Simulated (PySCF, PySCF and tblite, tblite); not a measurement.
# C5H10O2S: conformers and averaged spectra, part 3 of 4

PySCF and tblite. Atoms count from 0. The steps go on from the part before.

## 12. Shieldings, conformer 6: PBE0/pcSseg-1

The job: settings as JSON, then the geometry in Å.

```
{"job": {"xc": "PBE0", "basis": "pcSseg-1", "kind": "nmr", "pop": false}, "charge": 0, "multiplicity": 1}
C      2.772969    -0.411243     0.094669
C      1.360701    -0.488815     0.602732
O      1.042100    -0.742776     1.734416
O      0.490376    -0.227849    -0.381175
C     -0.898415    -0.167857    -0.048334
C     -1.677913    -0.958318    -1.092164
C     -1.351605     1.289351    -0.014652
S     -0.379315     2.313887     1.143990
H      3.099152     0.625461     0.160945
H      3.420592    -1.022686     0.715576
H      2.817506    -0.724343    -0.943826
H     -1.027351    -0.616999     0.946580
H     -2.738939    -0.932475    -0.861673
H     -1.514481    -0.531674    -2.078418
H     -1.342738    -1.992183    -1.098395
H     -2.402782     1.348328     0.266938
H     -1.207668     1.754853    -0.989243
H     -0.470948     1.491654     2.186617
```

What it wrote:

```text
coarse grid: 15432 points
cycle   1  E = -744.3940192173  dE =  1.072e+00  |g| = 8.974e-01  |ddm| = 3.695e+00
cycle   2  E = -744.1098079323  dE =  2.842e-01  |g| = 1.542e+00  |ddm| = 1.609e+00
cycle   3  E = -744.5343287137  dE = -4.245e-01  |g| = 2.740e-01  |ddm| = 1.151e+00
cycle   4  E = -744.5481667178  dE = -1.384e-02  |g| = 8.111e-02  |ddm| = 2.321e-01
cycle   5  E = -744.5491517020  dE = -9.850e-04  |g| = 2.616e-02  |ddm| = 5.810e-02
cycle   6  E = -744.5492943173  dE = -1.426e-04  |g| = 4.220e-03  |ddm| = 1.970e-02
cycle   7  E = -744.5492978766  dE = -3.559e-06  |g| = 1.226e-03  |ddm| = 3.956e-03
final grid: 143928 points
cycle   8  E = -744.6206070642  dE = -3.549e-05  |g| = 1.431e-02  |ddm| = 3.601e-02
cycle   9  E = -744.6205589848  dE =  4.808e-05  |g| = 2.145e-02  |ddm| = 2.339e-02
cycle  10  E = -744.6206461666  dE = -8.718e-05  |g| = 2.308e-03  |ddm| = 1.457e-02
cycle  11  E = -744.6206471125  dE = -9.459e-07  |g| = 5.073e-04  |ddm| = 1.646e-03
cycle  12  E = -744.6206471540  dE = -4.153e-08  |g| = 1.730e-04  |ddm| = 4.420e-04
cycle  13  E = -744.6206471599  dE = -5.864e-09  |g| = 3.663e-05  |ddm| = 1.673e-04
cycle  14  E = -744.6206471602  dE = -3.063e-10  |g| = 1.310e-05  |ddm| = 5.553e-05
converged SCF energy = -744.6206471602

GIAO shielding tensors (ppm)
atom      isotropic    diamagn.    paramagn.     s11        s22        s33       span
  0 C      163.487     248.970     -85.482    141.314    155.706    193.442     52.128
  1 C        9.567     250.599    -241.033    -93.983     48.354     74.329    168.311
  2 O      -94.597     404.398    -498.995   -380.718   -206.019    302.945    683.663
  3 O       99.790     405.132    -305.341    -60.041    176.862    182.550    242.590
  4 C      116.266     247.001    -130.735     79.086    126.087    143.626     64.541
  5 C      164.452     247.288     -82.836    147.937    157.513    187.906     39.969
  6 C      147.736     250.269    -102.533    124.200    148.496    170.513     46.314
  7 S      603.254    1056.782    -453.527    461.960    527.863    819.939    357.978
  8 H       29.142      28.342       0.799     25.510     28.286     33.629      8.119
  9 H       29.778      27.143       2.635     25.663     27.897     35.774     10.112
 10 H       29.640      29.643      -0.003     25.141     29.503     34.277      9.136
 11 H       26.352      34.173      -7.821     24.243     27.000     27.814      3.572
 12 H       30.647      29.721       0.926     26.235     28.429     37.278     11.042
 13 H       30.417      30.573      -0.157     26.880     28.568     35.802      8.923
 14 H       30.268      30.384      -0.117     25.741     28.001     37.061     11.319
 15 H       28.793      30.999      -2.206     21.817     29.489     35.073     13.256
 16 H       29.596      31.602      -2.006     24.863     28.846     35.080     10.218
 17 H       30.081      31.553      -1.473     23.365     28.414     38.464     15.099
```

Wall time 78 s (1 thread of AMD EPYC, shared host).

In short: HOMO -6.86 eV, LUMO 0.32 eV; dipole 2.41 D.

## 13. Shieldings, conformer 7: PBE0/pcSseg-1

The job: settings as JSON, then the geometry in Å.

```
{"job": {"xc": "PBE0", "basis": "pcSseg-1", "kind": "nmr", "pop": false}, "charge": 0, "multiplicity": 1}
C      2.886322     0.549981     0.686861
C      1.738185    -0.350889     0.316628
O      1.831384    -1.509771     0.015991
O      0.579795     0.320908     0.360304
C     -0.613980    -0.395874     0.011142
C     -0.792328    -0.402309    -1.502333
C     -1.747254     0.310894     0.748127
S     -3.317396    -0.608345     0.682834
H      3.770648    -0.048303     0.882276
H      3.083917     1.225182    -0.143151
H      2.625684     1.145598     1.556836
H     -0.515048    -1.428132     0.372268
H     -1.673818    -0.977125    -1.772829
H     -0.891241     0.615521    -1.874736
H      0.074826    -0.866435    -1.965491
H     -1.906639     1.311632     0.348862
H     -1.503465     0.385845     1.807718
H     -3.615519    -0.320730    -0.582173
```

What it wrote:

```text
coarse grid: 15432 points
cycle   1  E = -744.3912818554  dE =  1.067e+00  |g| = 9.005e-01  |ddm| = 3.689e+00
cycle   2  E = -744.0978947791  dE =  2.934e-01  |g| = 1.558e+00  |ddm| = 1.636e+00
cycle   3  E = -744.5334159702  dE = -4.355e-01  |g| = 2.765e-01  |ddm| = 1.175e+00
cycle   4  E = -744.5473105085  dE = -1.389e-02  |g| = 8.185e-02  |ddm| = 2.250e-01
cycle   5  E = -744.5483060353  dE = -9.955e-04  |g| = 2.700e-02  |ddm| = 6.148e-02
cycle   6  E = -744.5484586027  dE = -1.526e-04  |g| = 4.405e-03  |ddm| = 2.108e-02
cycle   7  E = -744.5484624745  dE = -3.872e-06  |g| = 1.222e-03  |ddm| = 4.051e-03
final grid: 143928 points
cycle   8  E = -744.6204126948  dE = -3.196e-05  |g| = 1.423e-02  |ddm| = 2.994e-02
cycle   9  E = -744.6203670541  dE =  4.564e-05  |g| = 2.116e-02  |ddm| = 2.294e-02
cycle  10  E = -744.6204512402  dE = -8.419e-05  |g| = 2.347e-03  |ddm| = 1.397e-02
cycle  11  E = -744.6204522244  dE = -9.842e-07  |g| = 4.987e-04  |ddm| = 1.681e-03
cycle  12  E = -744.6204522641  dE = -3.971e-08  |g| = 1.663e-04  |ddm| = 4.220e-04
cycle  13  E = -744.6204522694  dE = -5.328e-09  |g| = 3.859e-05  |ddm| = 1.665e-04
cycle  14  E = -744.6204522698  dE = -3.397e-10  |g| = 1.164e-05  |ddm| = 5.291e-05
converged SCF energy = -744.6204522698

GIAO shielding tensors (ppm)
atom      isotropic    diamagn.    paramagn.     s11        s22        s33       span
  0 C      163.307     248.471     -85.164    140.511    155.029    194.381     53.870
  1 C       11.790     250.775    -238.985    -90.336     53.255     72.450    162.786
  2 O     -111.795     404.112    -515.907   -402.392   -224.901    291.907    694.300
  3 O       96.769     405.860    -309.090    -68.673    171.580    187.401    256.075
  4 C      111.281     246.458    -135.177     77.414    102.529    153.900     76.486
  5 C      168.695     250.535     -81.840    155.094    162.706    188.284     33.189
  6 C      151.267     248.025     -96.758    129.630    152.601    171.570     41.941
  7 S      617.208    1054.384    -437.177    506.375    541.767    803.480    297.105
  8 H       29.855      26.890       2.966     25.678     28.092     35.796     10.118
  9 H       29.486      28.745       0.741     25.953     28.361     34.144      8.191
 10 H       29.587      29.331       0.256     25.275     29.497     33.987      8.712
 11 H       26.862      33.704      -6.842     23.250     28.068     29.268      6.018
 12 H       30.312      31.861      -1.549     24.887     30.434     35.615     10.729
 13 H       31.237      32.394      -1.156     28.318     28.449     36.945      8.627
 14 H       30.002      32.234      -2.232     24.961     29.452     35.593     10.631
 15 H       29.060      31.448      -2.388     23.253     29.266     34.662     11.409
 16 H       29.253      30.861      -1.608     22.845     29.505     35.409     12.564
 17 H       30.239      29.807       0.433     22.605     29.063     39.049     16.444
```

Wall time 89 s (1 thread of AMD EPYC, shared host).

This run: HOMO -7.11 eV, LUMO 0.31 eV; dipole 2.62 D.

## 14. Shieldings, conformer 8: PBE0/pcSseg-1

The job: settings as JSON, then the geometry in Å.

```
{"job": {"xc": "PBE0", "basis": "pcSseg-1", "kind": "nmr", "pop": false}, "charge": 0, "multiplicity": 1}
C      2.637021     0.608312    -0.230355
C      1.299988    -0.082872    -0.308537
O      1.069512    -1.056694    -0.974544
O      0.412273     0.544596     0.471748
C     -0.927834     0.043103     0.603069
C     -0.951398    -1.366111     1.187579
C     -1.682961     0.106554    -0.721358
S     -1.962726     1.823601    -1.273380
H      3.264493     0.283768    -1.054630
H      2.505037     1.686308    -0.248023
H      3.113407     0.338743     0.710102
H     -1.380852     0.747663     1.310845
H     -1.972787    -1.640468     1.435368
H     -0.552995    -2.080099     0.471886
H     -0.348675    -1.397845     2.092391
H     -2.677281    -0.319299    -0.598876
H     -1.150021    -0.433763    -1.502311
H     -0.677827     2.166859    -1.328646
```

What it wrote:

```text
coarse grid: 15432 points
cycle   1  E = -744.3887909402  dE =  1.067e+00  |g| = 9.014e-01  |ddm| = 3.686e+00
cycle   2  E = -744.0997961203  dE =  2.890e-01  |g| = 1.552e+00  |ddm| = 1.602e+00
cycle   3  E = -744.5303273032  dE = -4.305e-01  |g| = 2.787e-01  |ddm| = 1.162e+00
cycle   4  E = -744.5444582263  dE = -1.413e-02  |g| = 8.136e-02  |ddm| = 2.254e-01
cycle   5  E = -744.5454304358  dE = -9.722e-04  |g| = 2.673e-02  |ddm| = 5.616e-02
cycle   6  E = -744.5455781354  dE = -1.477e-04  |g| = 4.602e-03  |ddm| = 2.014e-02
cycle   7  E = -744.5455825004  dE = -4.365e-06  |g| = 1.231e-03  |ddm| = 4.616e-03
final grid: 143928 points
cycle   8  E = -744.6174236047  dE = -3.684e-05  |g| = 1.375e-02  |ddm| = 3.408e-02
cycle   9  E = -744.6173799842  dE =  4.362e-05  |g| = 2.053e-02  |ddm| = 2.233e-02
cycle  10  E = -744.6174598934  dE = -7.991e-05  |g| = 2.080e-03  |ddm| = 1.348e-02
cycle  11  E = -744.6174606479  dE = -7.545e-07  |g| = 5.058e-04  |ddm| = 1.515e-03
cycle  12  E = -744.6174606890  dE = -4.107e-08  |g| = 1.929e-04  |ddm| = 4.599e-04
cycle  13  E = -744.6174606962  dE = -7.208e-09  |g| = 3.143e-05  |ddm| = 1.643e-04
cycle  14  E = -744.6174606964  dE = -2.135e-10  |g| = 1.260e-05  |ddm| = 4.641e-05
converged SCF energy = -744.6174606964

GIAO shielding tensors (ppm)
atom      isotropic    diamagn.    paramagn.     s11        s22        s33       span
  0 C      162.302     248.750     -86.448    138.204    154.497    194.206     56.002
  1 C       10.084     252.387    -242.302    -91.275     52.968     68.559    159.834
  2 O     -125.600     405.035    -530.635   -421.242   -232.424    276.867    698.108
  3 O      121.395     405.142    -283.747    -41.741    186.149    219.776    261.517
  4 C      102.498     244.754    -142.256     79.164    100.485    127.845     48.681
  5 C      166.070     250.043     -83.973    143.060    167.753    187.396     44.337
  6 C      153.827     251.683     -97.857    131.404    155.385    174.691     43.288
  7 S      608.283    1055.673    -447.390    461.319    562.847    800.683    339.364
  8 H       29.899      27.788       2.111     25.986     28.063     35.648      9.663
  9 H       29.580      29.342       0.238     25.445     29.559     33.736      8.292
 10 H       29.408      28.141       1.267     25.977     27.962     34.285      8.308
 11 H       27.563      32.131      -4.568     25.242     26.651     30.797      5.555
 12 H       30.789      30.287       0.502     26.347     28.656     37.363     11.016
 13 H       29.009      31.663      -2.654     24.162     29.647     33.216      9.054
 14 H       30.432      30.953      -0.522     26.140     28.231     36.923     10.783
 15 H       29.863      31.291      -1.428     23.525     29.948     36.117     12.593
 16 H       27.416      32.314      -4.898     22.459     26.998     32.791     10.332
 17 H       29.877      31.299      -1.422     21.617     30.087     37.928     16.311
```

Wall time 81 s (1 thread of AMD EPYC, shared host).

This run: HOMO -6.83 eV, LUMO 0.14 eV; dipole 2.01 D.

## 15. Shieldings, conformer 9: PBE0/pcSseg-1

The job: settings as JSON, then the geometry in Å.

```
{"job": {"xc": "PBE0", "basis": "pcSseg-1", "kind": "nmr", "pop": false}, "charge": 0, "multiplicity": 1}
C     -2.985625     0.432275     0.069296
C     -1.611617     0.515220    -0.540365
O     -1.312351     1.177775    -1.496567
O     -0.748545    -0.254009     0.135686
C      0.611266    -0.292060    -0.319656
C      1.202803    -1.611209     0.152672
C      1.340829     0.931230     0.237289
S      3.065074     1.051441    -0.331789
H     -3.713093     0.865731    -0.609729
H     -3.232264    -0.603021     0.286040
H     -2.989061     0.987494     1.004956
H      0.612608    -0.235595    -1.416223
H      0.578021    -2.432731    -0.186638
H      2.200971    -1.740416    -0.255599
H      1.245785    -1.634462     1.239165
H      1.328995     0.926927     1.327145
H      0.857449     1.837907    -0.127649
H      3.561153     0.115627     0.475977
```

What it wrote:

```text
coarse grid: 15432 points
cycle   1  E = -744.3920744197  dE =  1.069e+00  |g| = 9.020e-01  |ddm| = 3.698e+00
cycle   2  E = -744.0966597419  dE =  2.954e-01  |g| = 1.562e+00  |ddm| = 1.643e+00
cycle   3  E = -744.5348376526  dE = -4.382e-01  |g| = 2.753e-01  |ddm| = 1.182e+00
cycle   4  E = -744.5485620302  dE = -1.372e-02  |g| = 8.223e-02  |ddm| = 2.232e-01
cycle   5  E = -744.5495720468  dE = -1.010e-03  |g| = 2.670e-02  |ddm| = 6.167e-02
cycle   6  E = -744.5497216347  dE = -1.496e-04  |g| = 4.351e-03  |ddm| = 2.084e-02
cycle   7  E = -744.5497253912  dE = -3.756e-06  |g| = 1.237e-03  |ddm| = 3.942e-03
final grid: 143928 points
cycle   8  E = -744.6207565143  dE = -3.637e-05  |g| = 1.414e-02  |ddm| = 3.073e-02
cycle   9  E = -744.6207097815  dE =  4.673e-05  |g| = 2.120e-02  |ddm| = 2.281e-02
cycle  10  E = -744.6207944943  dE = -8.471e-05  |g| = 2.519e-03  |ddm| = 1.418e-02
cycle  11  E = -744.6207956177  dE = -1.123e-06  |g| = 5.191e-04  |ddm| = 1.734e-03
cycle  12  E = -744.6207956608  dE = -4.311e-08  |g| = 1.766e-04  |ddm| = 4.577e-04
cycle  13  E = -744.6207956670  dE = -6.157e-09  |g| = 3.694e-05  |ddm| = 1.718e-04
cycle  14  E = -744.6207956673  dE = -3.026e-10  |g| = 1.223e-05  |ddm| = 5.286e-05
converged SCF energy = -744.6207956673

GIAO shielding tensors (ppm)
atom      isotropic    diamagn.    paramagn.     s11        s22        s33       span
  0 C      163.364     248.544     -85.180    140.508    155.115    194.469     53.962
  1 C       11.181     251.069    -239.888    -90.893     51.943     72.493    163.387
  2 O     -111.975     404.271    -516.246   -402.166   -225.417    291.658    693.824
  3 O       96.405     405.671    -309.266    -68.671    173.534    184.352    253.023
  4 C      111.941     247.095    -135.154     74.984    104.995    155.844     80.860
  5 C      167.642     248.348     -80.707    157.592    159.441    185.892     28.300
  6 C      153.742     250.647     -96.905    129.503    159.017    172.707     43.204
  7 S      614.485    1054.833    -440.348    502.965    539.780    800.711    297.746
  8 H       29.858      26.937       2.921     25.661     28.110     35.805     10.144
  9 H       29.586      29.159       0.428     25.300     29.357     34.102      8.802
 10 H       29.489      28.855       0.634     25.924     28.449     34.093      8.170
 11 H       26.933      33.776      -6.843     24.286     27.435     29.078      4.792
 12 H       30.431      30.794      -0.363     26.064     27.986     37.243     11.179
 13 H       29.967      30.900      -0.932     24.315     30.496     35.091     10.777
 14 H       30.856      31.711      -0.855     27.903     28.343     36.322      8.419
 15 H       29.508      32.456      -2.948     23.529     29.933     35.061     11.532
 16 H       28.832      32.168      -3.336     22.146     30.088     34.261     12.115
 17 H       30.282      30.039       0.244     22.537     29.105     39.204     16.666
```

Run time: 80 s. Hardware: 1 thread of AMD EPYC, shared host.

This run: HOMO -7.02 eV, LUMO 0.24 eV; dipole 3.23 D.

## 16. Shieldings, conformer 10: PBE0/pcSseg-1

The job: settings as JSON, then the geometry in Å.

```
{"job": {"xc": "PBE0", "basis": "pcSseg-1", "kind": "nmr", "pop": false}, "charge": 0, "multiplicity": 1}
C      2.655025    -1.245848     0.289711
C      1.450369    -0.341454     0.304348
O      1.419657     0.754950     0.797052
O      0.422493    -0.931882    -0.314452
C     -0.822764    -0.230921    -0.466406
C     -0.664640     0.995630    -1.357970
C     -1.419943     0.103554     0.901071
S     -3.195191     0.495223     0.793015
H      2.362864    -2.256064     0.561303
H      3.064492    -1.268916    -0.718012
H      3.405551    -0.866007     0.975693
H     -1.462799    -0.970250    -0.962502
H     -1.642847     1.401314    -1.601785
H     -0.071950     1.755597    -0.854680
H     -0.165765     0.713802    -2.282283
H     -0.902310     0.937954     1.370249
H     -1.358358    -0.771020     1.550053
H     -3.054191     1.735488     0.332563
```

What it wrote:

```text
coarse grid: 15432 points
cycle   1  E = -744.3891360463  dE =  1.069e+00  |g| = 8.986e-01  |ddm| = 3.693e+00
cycle   2  E = -744.1069021621  dE =  2.822e-01  |g| = 1.539e+00  |ddm| = 1.581e+00
cycle   3  E = -744.5294878415  dE = -4.226e-01  |g| = 2.778e-01  |ddm| = 1.143e+00
cycle   4  E = -744.5436038060  dE = -1.412e-02  |g| = 8.043e-02  |ddm| = 2.269e-01
cycle   5  E = -744.5445531762  dE = -9.494e-04  |g| = 2.694e-02  |ddm| = 5.729e-02
cycle   6  E = -744.5447038974  dE = -1.507e-04  |g| = 4.390e-03  |ddm| = 2.039e-02
cycle   7  E = -744.5447078108  dE = -3.913e-06  |g| = 1.161e-03  |ddm| = 4.184e-03
final grid: 143928 points
cycle   8  E = -744.6175175644  dE = -3.096e-05  |g| = 1.428e-02  |ddm| = 3.073e-02
cycle   9  E = -744.6174687761  dE =  4.879e-05  |g| = 2.161e-02  |ddm| = 2.294e-02
cycle  10  E = -744.6175561188  dE = -8.734e-05  |g| = 2.335e-03  |ddm| = 1.398e-02
cycle  11  E = -744.6175570841  dE = -9.653e-07  |g| = 5.319e-04  |ddm| = 1.681e-03
cycle  12  E = -744.6175571311  dE = -4.701e-08  |g| = 1.676e-04  |ddm| = 4.562e-04
cycle  13  E = -744.6175571366  dE = -5.473e-09  |g| = 3.440e-05  |ddm| = 1.549e-04
cycle  14  E = -744.6175571368  dE = -2.633e-10  |g| = 1.158e-05  |ddm| = 4.974e-05
converged SCF energy = -744.6175571368

GIAO shielding tensors (ppm)
atom      isotropic    diamagn.    paramagn.     s11        s22        s33       span
  0 C      162.518     248.668     -86.150    138.936    154.186    194.432     55.496
  1 C        9.961     252.416    -242.454    -90.422     50.839     69.467    159.890
  2 O     -123.867     406.013    -529.880   -415.022   -224.046    267.468    682.490
  3 O       98.756     405.259    -306.503    -48.690    145.513    199.445    248.136
  4 C      104.780     245.718    -140.937     72.069     89.394    152.879     80.810
  5 C      170.606     251.131     -80.526    157.289    166.778    187.750     30.462
  6 C      153.240     250.929     -97.688    130.645    157.433    171.642     40.997
  7 S      609.444    1054.702    -445.258    487.336    537.043    803.953    316.617
  8 H       29.624      28.947       0.677     25.549     29.163     34.160      8.610
  9 H       29.476      28.197       1.279     25.973     28.264     34.190      8.217
 10 H       29.953      27.646       2.306     25.883     28.308     35.666      9.783
 11 H       27.674      32.437      -4.763     23.957     28.635     30.431      6.474
 12 H       30.307      31.479      -1.172     24.611     30.764     35.545     10.934
 13 H       29.554      32.564      -3.010     25.128     29.393     34.140      9.011
 14 H       30.610      31.452      -0.842     26.493     28.081     37.257     10.763
 15 H       27.733      32.435      -4.702     20.507     28.309     34.382     13.875
 16 H       29.415      31.760      -2.345     23.032     30.035     35.178     12.146
 17 H       30.214      29.987       0.226     22.566     29.015     39.060     16.494
```

Wall time 82 s (1 thread of AMD EPYC, shared host).

In short: HOMO -6.99 eV, LUMO 0.21 eV; dipole 1.79 D.

(Continued in part 4 of 4.)
